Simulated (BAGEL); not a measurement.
**C3H9Ga (trimethylgallium (TMGa)): HF/STO-3G (density fitting with cc-pvqz-jkfit)**

What is the energy change on altering one bond length of C3H9Ga (trimethylgallium (TMGa)) at HF/STO-3G (density fitting with cc-pvqz-jkfit)? 

Program for the calculation: BAGEL 1.2.2.

4 further runs of the same task are left out: 3 that didn't finish, 1 set aside as unsound or not needed.

### Step 1. The system as given

C3H9Ga has 13 atoms, charge 0, and is taken as a singlet. As SMILES, `C[Ga](C)C`. The coordinates come from a PBE0-D4/def2-TZVP relaxation.

Bond lengths: C1–Ga2 1.976 Å, Ga2–C3 1.976 Å, Ga2–C4 1.976 Å, C1–H5 1.092 Å, C1–H6 1.096 Å, C1–H7 1.092 Å, C3–H8 1.092 Å, C3–H9 1.092 Å, C3–H10 1.096 Å, C4–H11 1.092 Å, C4–H12 1.096 Å, C4–H13 1.092 Å. Some angles: C1–Ga2–C3 119.7°, C1–Ga2–C4 120.1°, C3–Ga2–C4 120.1°, Ga2–C1–H5 111.9°, Ga2–C1–H6 109.2°, Ga2–C1–H7 112.2°, Ga2–C3–H8 111.9°, Ga2–C3–H9 112.2°, Ga2–C3–H10 109.2°, Ga2–C4–H11 112.0°.

### Step 2. The energy at HF/STO-3G (density fitting with cc-pvqz-jkfit)

calc.json

```json
{ "bagel" : [

{
  "title" : "molecule",
  "basis" : "sto-3g",
  "df_basis" : "cc-pvqz-jkfit",
  "angstrom" : true,
  "geometry" : [
    { "atom" : "C", "xyz" : [   -0.386610,    1.662740,   -0.990030 ] },
    { "atom" : "Ga", "xyz" : [    0.030950,   -0.015220,   -0.033330 ] },
    { "atom" : "C", "xyz" : [    1.404300,   -0.017040,    1.387570 ] },
    { "atom" : "C", "xyz" : [   -0.984810,   -1.662120,   -0.433110 ] },
    { "atom" : "H", "xyz" : [    0.495980,    2.295540,   -1.105570 ] },
    { "atom" : "H", "xyz" : [   -1.118900,    2.235600,   -0.410630 ] },
    { "atom" : "H", "xyz" : [   -0.822360,    1.479540,   -1.974110 ] },
    { "atom" : "H", "xyz" : [    2.207150,    0.693340,    1.179140 ] },
    { "atom" : "H", "xyz" : [    1.838150,   -1.007150,    1.540450 ] },
    { "atom" : "H", "xyz" : [    0.944020,    0.286540,    2.334210 ] },
    { "atom" : "H", "xyz" : [   -1.317660,   -1.695390,   -1.472580 ] },
    { "atom" : "H", "xyz" : [   -1.882270,   -1.692900,    0.194460 ] },
    { "atom" : "H", "xyz" : [   -0.407960,   -2.563490,   -0.216480 ] }
  ]
},
{
  "title" : "hf"
},
{
  "title" : "print",
  "file" : "orbitals.molden",
  "orbitals" : true
}

]}
```

Run with:

```sh
$ BAGEL_NUM_THREADS=1 BAGEL calc.json > calc.out
```

What it wrote:

```text
* using 1 threads per process

  ===============================================================
  ===============================================================

  *** Geometry ***

  { "atom" : "C", "xyz" : [     -0.730587,      3.142123,     -1.870886 ] },
  { "atom" : "Ga", "xyz" : [      0.058487,     -0.028762,     -0.062985 ] },
  { "atom" : "C", "xyz" : [      2.653742,     -0.032201,      2.622127 ] },
  { "atom" : "C", "xyz" : [     -1.861021,     -3.140952,     -0.818459 ] },
  { "atom" : "H", "xyz" : [      0.937266,      4.337942,     -2.089225 ] },
  { "atom" : "H", "xyz" : [     -2.114415,      4.224672,     -0.775978 ] },
  { "atom" : "H", "xyz" : [     -1.554035,      2.795925,     -3.730527 ] },
  { "atom" : "H", "xyz" : [      4.170909,      1.310223,      2.228252 ] },
  { "atom" : "H", "xyz" : [      3.473600,     -1.903238,      2.911029 ] },
  { "atom" : "H", "xyz" : [      1.783939,      0.541482,      4.411018 ] },
  { "atom" : "H", "xyz" : [     -2.490017,     -3.203823,     -2.782773 ] },
  { "atom" : "H", "xyz" : [     -3.556975,     -3.199117,      0.367476 ] },
  { "atom" : "H", "xyz" : [     -0.770933,     -4.844294,     -0.409088 ] },

  Number of auxiliary basis functions:      995

  Since a DF basis is specified, we compute 2- and 3-index integrals:
    o Being stored without compression. Storage requirement is 0.014 GB

  Number of basis functions:       42
  Number of electrons      :       58

    * METHOD: MOLECULE                             0.56

  *** RHF ***

  === Nuclear Repulsion ===
   270.3590132112

      * DIIS with orbital gradients will be used.

  === RHF iteration (sto-3g) ===
      0      -2018.31405889          0.00544710           0.06
      1      -2018.34355154          0.00149986           0.06
      2      -2018.34595350          0.00015320           0.06
      3      -2018.34598510          0.00006770           0.06
      4      -2018.34599408          0.00004486           0.06
      5      -2018.34600093          0.00003440           0.06
      6      -2018.34600855          0.00002438           0.06
      7      -2018.34601476          0.00001057           0.06
      8      -2018.34601582          0.00000228           0.06
      9      -2018.34601584          0.00000033           0.06
     10      -2018.34601584          0.00000019           0.06
     11      -2018.34601584          0.00000015           0.06
     12      -2018.34601584          0.00000011           0.06
     13      -2018.34601584          0.00000003           0.06
     14      -2018.34601584          0.00000002           0.06
     15      -2018.34601584          0.00000001           0.06
     16      -2018.34601584          0.00000001           0.06
    * SCF iteration converged.

    * Permanent dipole moment:
           (    0.028954,    -0.013406,    -0.030786) a.u.

    * METHOD: HF                                   1.11

    * METHOD: PRINT                                0.00

  ===============================================================
```

It took 1.9 s on 1 thread of AMD EPYC 9R45 (Zen 5), shared host; peak memory 0.13 GiB.

### Step 3. The distorted shape, same level

input.json

```json
{ "bagel" : [

{
  "title" : "molecule",
  "basis" : "sto-3g",
  "df_basis" : "cc-pvqz-jkfit",
  "angstrom" : "true",
  "geometry" : [
    { "atom" : "C", "xyz" : [   -0.251975,    1.667358,   -1.084177 ] },
    { "atom" : "Ga", "xyz" : [    0.165585,   -0.010602,   -0.127477 ] },
    { "atom" : "C", "xyz" : [    1.538935,   -0.012422,    1.293423 ] },
    { "atom" : "C", "xyz" : [   -0.850175,   -1.657502,   -0.527257 ] },
    { "atom" : "H", "xyz" : [    0.630615,    2.300158,   -1.199717 ] },
    { "atom" : "H", "xyz" : [   -0.984265,    2.240218,   -0.504777 ] },
    { "atom" : "H", "xyz" : [   -0.687725,    1.484158,   -2.068257 ] },
    { "atom" : "H", "xyz" : [    2.341785,    0.697958,    1.084993 ] },
    { "atom" : "H", "xyz" : [    1.972785,   -1.002532,    1.446303 ] },
    { "atom" : "H", "xyz" : [    1.078655,    0.291158,    2.240063 ] },
    { "atom" : "H", "xyz" : [   -1.183025,   -1.690772,   -1.566727 ] },
    { "atom" : "H", "xyz" : [   -1.882270,   -1.692900,    0.194460 ] },
    { "atom" : "H", "xyz" : [   -0.273325,   -2.558872,   -0.310627 ] }
  ]
},
{
  "title" : "hf"
},
{
  "title" : "print",
  "file" : "orbitals.molden",
  "orbitals" : "true"
}

]}
```

Run with:

```sh
$ BAGEL_NUM_THREADS=1 BAGEL input.json > input.out
```

What it wrote:

```text
* using 1 threads per process

  ===============================================================
  ===============================================================

  *** Geometry ***

  { "atom" : "C", "xyz" : [     -0.476164,      3.150850,     -2.048798 ] },
  { "atom" : "Ga", "xyz" : [      0.312910,     -0.020035,     -0.240897 ] },
  { "atom" : "C", "xyz" : [      2.908166,     -0.023474,      2.444215 ] },
  { "atom" : "C", "xyz" : [     -1.606598,     -3.132225,     -0.996371 ] },
  { "atom" : "H", "xyz" : [      1.191690,      4.346669,     -2.267137 ] },
  { "atom" : "H", "xyz" : [     -1.859991,      4.233398,     -0.953890 ] },
  { "atom" : "H", "xyz" : [     -1.299612,      2.804652,     -3.908439 ] },
  { "atom" : "H", "xyz" : [      4.425332,      1.318949,      2.050340 ] },
  { "atom" : "H", "xyz" : [      3.728023,     -1.894511,      2.733117 ] },
  { "atom" : "H", "xyz" : [      2.038363,      0.550209,      4.233106 ] },
  { "atom" : "H", "xyz" : [     -2.235593,     -3.195096,     -2.960685 ] },
  { "atom" : "H", "xyz" : [     -3.556975,     -3.199117,      0.367476 ] },
  { "atom" : "H", "xyz" : [     -0.516509,     -4.835567,     -0.587000 ] },

  Number of auxiliary basis functions:      995

  Since a DF basis is specified, we compute 2- and 3-index integrals:
    o Being stored without compression. Storage requirement is 0.014 GB

  Number of basis functions:       42
  Number of electrons      :       58

    * METHOD: MOLECULE                             0.57

  *** RHF ***

  === Nuclear Repulsion ===
   269.6114083964

      * DIIS with orbital gradients will be used.

  === RHF iteration (sto-3g) ===
      0      -2018.29378452          0.00550502           0.06
      1      -2018.32373746          0.00153908           0.06
      2      -2018.32623885          0.00016076           0.06
      3      -2018.32627301          0.00007731           0.06
      4      -2018.32628475          0.00005439           0.06
      5      -2018.32629520          0.00004266           0.06
      6      -2018.32630785          0.00002910           0.06
      7      -2018.32631574          0.00001540           0.06
      8      -2018.32631774          0.00000570           0.06
      9      -2018.32631795          0.00000201           0.06
     10      -2018.32631796          0.00000169           0.06
     11      -2018.32631797          0.00000154           0.06
     12      -2018.32631799          0.00000115           0.06
     13      -2018.32631801          0.00000048           0.06
     14      -2018.32631801          0.00000037           0.06
     15      -2018.32631801          0.00000032           0.06
     16      -2018.32631801          0.00000019           0.06
     17      -2018.32631801          0.00000008           0.06
     18      -2018.32631801          0.00000004           0.06
     19      -2018.32631801          0.00000003           0.06
     20      -2018.32631801          0.00000003           0.06
     21      -2018.32631801          0.00000002           0.06
     22      -2018.32631801          0.00000002           0.06
     23      -2018.32631801          0.00000001           0.06
    * SCF iteration converged.

    * Permanent dipole moment:
           (    0.011288,    -0.010938,    -0.016566) a.u.

    * METHOD: HF                                   1.49

    * METHOD: PRINT                                0.00

  ===============================================================
```

Wall time 2.2 s (1 thread of AMD EPYC 9R45 (Zen 5), shared host); peak memory 0.13 GiB.

### Step 4. Outcome

At HF/STO-3G (density fitting with cc-pvqz-jkfit):

```
                                                          quantity           value
                                         first shape: total energy  -2018.34602 Eh
                                        first shape: dipole moment          0.11 D
                                          first shape: HOMO energy        -6.67 eV
                                          first shape: LUMO energy         5.45 eV
                                        first shape: HOMO–LUMO gap        12.12 eV
                                     distorted shape: total energy  -2018.32632 Eh
                                    distorted shape: dipole moment          0.06 D
                                      distorted shape: HOMO energy        -6.70 eV
                                      distorted shape: LUMO energy         5.43 eV
                                    distorted shape: HOMO–LUMO gap        12.12 eV
energy change with the C4–H12 bond stretched from 1.096 to 1.260 Å        0.536 eV
```

**Reading.** With the C4–H12 bond stretched from 1.096 to 1.260 Å the energy rises by 0.54 eV (51.7 kJ/mol). The first shape isn't relaxed at this level, so the change isn't measured from a minimum. The minimal basis adds a large error of its own.
